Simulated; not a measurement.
# Sr: a trial structure relaxed

The task: take a trial cell of Sr to zero force and stress.

Computed with an electronic-structure code (DFT PBE, scalar-relativistic, plane waves, PAW, unless a step's input says otherwise).

## (1) The structure to begin with

It takes space group P4_2/mmc (No. 131, tetragonal). Conventional cell: a = 6.236 Å, b = 6.236 Å, c = 15.778 Å, α = 90.00°, β = 90.00°, γ = 90.00°. Sr (site symmetry 2mm) has 3 Sr at 3.74 Å as nearest neighbours. Around Sr (site symmetry -4m2) lie 4 Sr at 3.74 Å.

As a file:

```
CELL_PARAMETERS angstrom
6.23597 0.00000 0.00000
0.00000 6.23597 0.00000
0.00000 0.00000 15.77842
ATOMIC_POSITIONS crystal
Sr 0.00000 0.50000 0.38136
Sr 0.50000 0.00000 0.11864
Sr 0.00000 0.50000 0.61864
Sr 0.50000 0.00000 0.88136
Sr 0.00000 0.00000 0.75000
Sr 0.00000 0.00000 0.25000
```

A structure generator made this guess: 3-, 4-connected net of one element (P4_2/mmc, No. 131). The dimensions are guesses.

## (2) The guess as it stands, on a coarse mesh

Contents of input.yaml:

```yaml
crystal:
  lattice:
    - [6.23597473, 0.0, 0.0]
    - [0.0, 6.23597473, 0.0]
    - [0.0, 0.0, 15.77841933]
  atoms:
    - { symbol: Sr, position: [0.0, 0.5, 0.38135694] }
    - { symbol: Sr, position: [0.5, 0.0, 0.11864306] }
    - { symbol: Sr, position: [0.0, 0.5, 0.61864306] }
    - { symbol: Sr, position: [0.5, 0.0, 0.88135694] }
    - { symbol: Sr, position: [0.0, 0.0, 0.75] }
    - { symbol: Sr, position: [0.0, 0.0, 0.25] }
basis:
  ecutwfc: 420
kpoints:
  mp_grid: { grid: [4, 4, 1] }
hamiltonian:
  xc: pbe
scf:
  occupations: { method: gaussian, width: 0.1 }
  lower_state_search: "off"
output:
  forces: true
  stress: true
  eigenvalues: true
```

Run with:

```sh
> dft run input.yaml --threads 1 --pin off --max-ram 2560MiB --backend cpu --events-out ev --progress --plain --runs-dir out
```

The program printed, shortened:

```text
Warning: RAYON_NUM_THREADS=1 ignored (pool sized by the plan → 1); use --threads N
[...]
Pseudopotentials: kind: paw
Pseudopotential: Sr, paw, valence charge 10, recommended cutoff 420 eV (normal), Sr.paw
Functional definition: PBE
[...]
Crystal: 6 atoms, lattice volume = 613.581 Å³
Basis set: ecut = 420 eV, 12025 PW (Γ), exchange–correlation on 90×90×216 points (8 copies of the dense FFT grid, shifted against one another)
Bands: 36, of which v1, the nominal top of the filled ones, is band 30 counted from 1 (29 counted from 0)
Symmetry: 16 space group operations
Space group: P42/mmc (ITA 131), of the structure as read, at distance tolerance 8.5e-5 Å
k-points: 6 of 16
[...]
SCF converged after 9 iterations
Free energy (F): -21258.249091 eV
[...]
E sigma→0 (E₀):  -21258.216870 eV
Entropy (-TS):   -0.064442 eV (-10.740 meV/atom)
Fermi energy:    1.632592 eV
[...]
--- Forces (eV/Å), atoms counted from 1 ---
  atom   1  Sr     0.00000000     0.00000000    -0.04469661
  atom   2  Sr     0.00000000     0.00000000     0.04469661
  atom   3  Sr     0.00000000     0.00000000     0.04469661
  atom   4  Sr     0.00000000     0.00000000    -0.04469661
  atom   5  Sr     0.00000000     0.00000000     0.00000000
  atom   6  Sr     0.00000000     0.00000000     0.00000000
[...]
--- Stress (GPa, compression-positive) ---
        0.541309       0.000000       0.000000
        0.000000       0.541309       0.000000
        0.000000       0.000000       1.980248
  P = ⅓ Tr σ = 1.0210 GPa (10.210 kbar)
--- Band table (eV; the first three rows and the last of 6) ---
[...]
```

Wall time 16 s (1 thread of Arm Neoverse V1, shared host); peak memory 0.62 GiB.

Read-out: pressure 1.0 GPa, largest force 0.04 eV/Å, gap on this mesh none (metal). The relaxation goes to the converged mesh at once.

[end of part 1 of 3]
